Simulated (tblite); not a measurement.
# SnSiNH7 (SMILES N[SiH2][SnH3]) at IPEA1-xTB

Aim: the energy change on altering one bond length of SnSiNH7 at IPEA1-xTB, from 2 runs. Input form: a Python script.

The results are computed with tblite 0.8.0.

18 further runs of the same task are left out: 18 set aside as unsound or not needed.

## 1. Starting point

SnSiNH7: 10 atoms, total charge 0, spin state singlet. As SMILES, `N[SiH2][SnH3]`. Geometry: a GFN2-xTB relaxation, a rough one for these elements and not checked as a minimum. This is one conformer, not always the lowest.

Bond lengths: N1–Si2 1.710 Å, Si2–Sn3 2.511 Å, N1–H4 1.007 Å, N1–H5 1.006 Å, Si2–H6 1.454 Å, Si2–H7 1.464 Å, Sn3–H8 1.679 Å, Sn3–H9 1.673 Å, Sn3–H10 1.673 Å. Some angles: N1–Si2–Sn3 105.1°, N1–Si2–H6 106.6°, N1–Si2–H7 117.0°, Sn3–Si2–H6 110.5°, Sn3–Si2–H7 107.6°, Si2–N1–H4 119.9°, Si2–N1–H5 119.0°, Si2–Sn3–H8 116.3°, Si2–Sn3–H9 117.9°, Si2–Sn3–H10 115.4°.

## 2. Energy and gradient at IPEA1-xTB

start.xyz reads:

```xyz
10

N     -1.541390     0.539180    -0.859500
Si     0.091620     0.908600    -0.513080
Sn     0.872840    -0.935090     1.002530
H     -1.799500    -0.399750    -1.117180
H     -2.091870     1.203050    -1.378000
H      0.089360     2.180690     0.190830
H      1.014930     0.969240    -1.647710
H      0.734920    -2.498760     0.406140
H      0.136880    -1.083110     2.497870
H      2.492210    -0.884040     1.418100
```

script.py reads:

```python
import json
import numpy as np
from tblite.interface import Calculator
from tblite.interface import symbols_to_numbers

symbols = list(map(str, np.loadtxt("start.xyz", skiprows=2, usecols=0, dtype=str, ndmin=1)))
numbers = np.array(symbols_to_numbers(symbols))
positions = np.loadtxt("start.xyz", skiprows=2, usecols=(1, 2, 3), ndmin=2) / 0.52917721

calculator = Calculator("IPEA1-xTB", numbers, positions, charge=0, uhf=0)
calculator.set("verbosity", 0)
calculator.set("accuracy", 0.1)
calculator.add("spin-polarization", 1.0)
result = calculator.singlepoint()

print(f"total energy: {result.get('energy') * 627.5095:.8f} kcal/mol")
eps = np.atleast_2d(result.get("orbital-energies")) * 27.211386
occ = np.atleast_2d(result.get("orbital-occupations"))
filled = occ.sum(axis=0) if eps.shape[0] == 1 else occ[0]
homo = np.nonzero(filled > 0.5)[0].max()
print(f"HOMO {eps[0, homo]:.4f} eV")
if homo + 1 < eps.shape[1]:
    print(f"LUMO {eps[0, homo + 1]:.4f} eV, gap {eps[0, homo + 1] - eps[0, homo]:.4f} eV")
mu = result.get("dipole") * 2.541746
print(f"dipole: {np.linalg.norm(mu):.4f} D, components " + " ".join(f"{c:.4f}" for c in mu))
q = result.get("charges")
g = result.get("gradient")
print("atom     charge      dE/dx        dE/dy        dE/dz   (Eh/bohr)")
for i, s in enumerate(symbols):
    print(f"{s:<2}{i + 1:<3} {q[i]:9.4f} {g[i, 0]:12.7f} {g[i, 1]:12.7f} {g[i, 2]:12.7f}")
print(f"gradient norm {np.linalg.norm(g):.6f} Eh/bohr")
out = {k: np.asarray(result.get(k)).tolist() for k in ("energy", "gradient", "charges", "dipole", "orbital-energies", "orbital-occupations")}
out.update(symbols=symbols, positions=(positions * 0.529177210903).tolist())
json.dump(out, open("results.json", "w"))
```

Command:

```sh
$ python script.py
```

What it wrote:

```text
total energy: -7637.92238003 kcal/mol
HOMO -11.7042 eV
LUMO -6.7656 eV, gap 4.9386 eV
dipole: 4.0847 D, components -2.5376 1.1537 -2.9856
atom     charge      dE/dx        dE/dy        dE/dz   (Eh/bohr)
N 1     -0.3251   -0.0271832   -0.0044497    0.0020296
Si2      0.1878   -0.0096002   -0.0042197   -0.0055520
Sn3     -0.1081   -0.0048668    0.0140060   -0.0095353
H 4      0.1882    0.0119380    0.0075536    0.0010699
H 5      0.1839    0.0166291   -0.0036873    0.0036356
H 6     -0.0461    0.0003742    0.0057406    0.0083737
H 7     -0.0475    0.0087652   -0.0037478   -0.0072200
H 8     -0.0124   -0.0001646   -0.0100320   -0.0026455
H 9     -0.0093   -0.0033046   -0.0016559    0.0082964
H 10    -0.0114    0.0074129    0.0004921    0.0015476
gradient norm 0.047037 Eh/bohr
```

Wall time 1.1 s (1 thread of Intel Xeon at 2.50GHz (Skylake/Cascade Lake), shared host).

## 3. The distorted shape, same level

script.py reads:

```python
import json
import numpy as np
from tblite.interface import Calculator

symbols = ["N", "Si", "Sn", "H", "H", "H", "H", "H", "H", "H"]
numbers = np.array([7, 14, 50, 1, 1, 1, 1, 1, 1, 1])
positions = np.array([  # bohr
    [-2.392694, 0.391655, -1.134323],
    [0.693248, 1.089758, -0.479684],
    [2.169540, -2.394311, 2.384404],
    [-2.880451, -1.382665, -1.621268],
    [-3.953061, 2.273435, -2.604043],
    [0.688977, 3.493660, 0.850513],
    [2.438051, 1.204351, -2.623824],
    [1.908909, -5.349219, 1.257390],
    [0.778777, -2.674029, 5.210187],
    [5.229706, -2.297841, 3.169717],
])

tb = Calculator("IPEA1-xTB", numbers, positions, charge=0, uhf=0)
tb.set("accuracy", 0.1)
tb.add("spin-polarization", 1.0)
res = tb.singlepoint()

print(f"Total energy: {res.get('energy') * 27.211386:.8f} eV")
eps = np.atleast_2d(res.get("orbital-energies")) * 27.211386
occ = np.atleast_2d(res.get("orbital-occupations"))
filled = occ.sum(axis=0) if eps.shape[0] == 1 else occ[0]
homo = np.nonzero(filled > 0.5)[0].max()
print(f"HOMO {eps[0, homo]:.4f} eV")
if homo + 1 < eps.shape[1]:
    print(f"LUMO {eps[0, homo + 1]:.4f} eV, gap {eps[0, homo + 1] - eps[0, homo]:.4f} eV")
mu = res.get("dipole") * 2.541746
print(f"Dipole moment: {np.linalg.norm(mu):.4f} D, components " + " ".join(f"{c:.4f}" for c in mu))
q = res.get("charges")
g = res.get("gradient")
print("atom     charge      dE/dx        dE/dy        dE/dz   (Eh/bohr)")
for i, s in enumerate(symbols):
    print(f"{s:<2}{i + 1:<3} {q[i]:9.4f} {g[i, 0]:12.7f} {g[i, 1]:12.7f} {g[i, 2]:12.7f}")
print(f"gradient norm {np.linalg.norm(g):.6f} Eh/bohr")
out = {k: np.asarray(res.get(k)).tolist() for k in ("energy", "gradient", "charges", "dipole", "orbital-energies", "orbital-occupations")}
out.update(symbols=symbols, positions=(positions * 0.529177210903).tolist())
json.dump(out, open("results.json", "w"))
```

Command:

```sh
$ python script.py
```

What it wrote:

```text
------------------------------------------------------------
  cycle        total energy    energy error   density error
------------------------------------------------------------
      1     -11.82946479312  -1.1931699E+01   3.1532271E-01
      2     -11.98898668892  -1.5952190E-01   1.5131675E-01
      3     -12.03513130822  -4.6144619E-02   1.1876392E-01
      4     -12.07404318699  -3.8911879E-02   1.3017826E-02
      5     -12.07526464103  -1.2214540E-03   2.1874837E-03
      6     -12.07529064971  -2.6008674E-05   3.0069847E-04
      7     -12.07529024405   4.0565876E-07   3.4293460E-04
      8     -12.07529064292  -3.9887317E-07   1.2967374E-04
      9     -12.07529077509  -1.3216838E-07   3.0775334E-05
     10     -12.07529078042  -5.3341829E-09   7.3265397E-06
     11     -12.07529078075  -3.2934189E-10   1.0235474E-06
------------------------------------------------------------

 total:                                   0.028 sec
Total energy: -328.58539850 eV
HOMO -11.6830 eV
LUMO -7.5310 eV, gap 4.1520 eV
Dipole moment: 3.5771 D, components -2.0898 0.9288 -2.7506
atom     charge      dE/dx        dE/dy        dE/dz   (Eh/bohr)
N 1     -0.3056    0.0355531   -0.0821436    0.0562252
Si2      0.1822    0.0021111   -0.0100159    0.0015081
Sn3     -0.1024   -0.0035532    0.0159954   -0.0102704
H 4      0.1834    0.0178344    0.0001019    0.0065396
H 5      0.1760   -0.0651816    0.0864071   -0.0630776
H 6     -0.0517    0.0001024    0.0059209    0.0082848
H 7     -0.0511    0.0086990   -0.0036528   -0.0075054
H 8     -0.0134   -0.0001929   -0.0103313   -0.0026494
H 9     -0.0099   -0.0033039   -0.0018884    0.0086237
H 10    -0.0075    0.0079317   -0.0003933    0.0023215
gradient norm 0.168013 Eh/bohr
```

Run time: 0.67 s. Hardware: 1 thread of Intel Xeon at 2.50GHz (Skylake/Cascade Lake), shared host.

## 4. Outcome

At IPEA1-xTB:

| quantity | value |
| --- | --- |
| first shape: total energy | -12.17180 Eh |
| first shape: dipole moment | 4.08 D |
| first shape: HOMO energy | -11.70 eV |
| first shape: LUMO energy | -6.77 eV |
| first shape: HOMO–LUMO gap | 4.94 eV |
| first shape: largest force on an atom | 1.420 eV/Å |
| distorted shape: total energy | -12.07529 Eh |
| distorted shape: dipole moment | 3.58 D |
| distorted shape: HOMO energy | -11.68 eV |
| distorted shape: LUMO energy | -7.53 eV |
| distorted shape: HOMO–LUMO gap | 4.15 eV |
| distorted shape: largest force on an atom | 6.442 eV/Å |
| energy change with the N1–H5 bond stretched from 1.006 to 1.509 Å | 2.626 eV |

In words: With the N1–H5 bond stretched from 1.006 to 1.509 Å the energy rises by 2.63 eV (253 kJ/mol). The first shape isn't relaxed at this level, so the change isn't measured from a minimum. The largest force (first shape) is 1.42 eV/Å: the shape isn't a stationary point for this species at this level. Mulliken charges (distorted shape) run from -0.31 on N1 to +0.18 on H4.
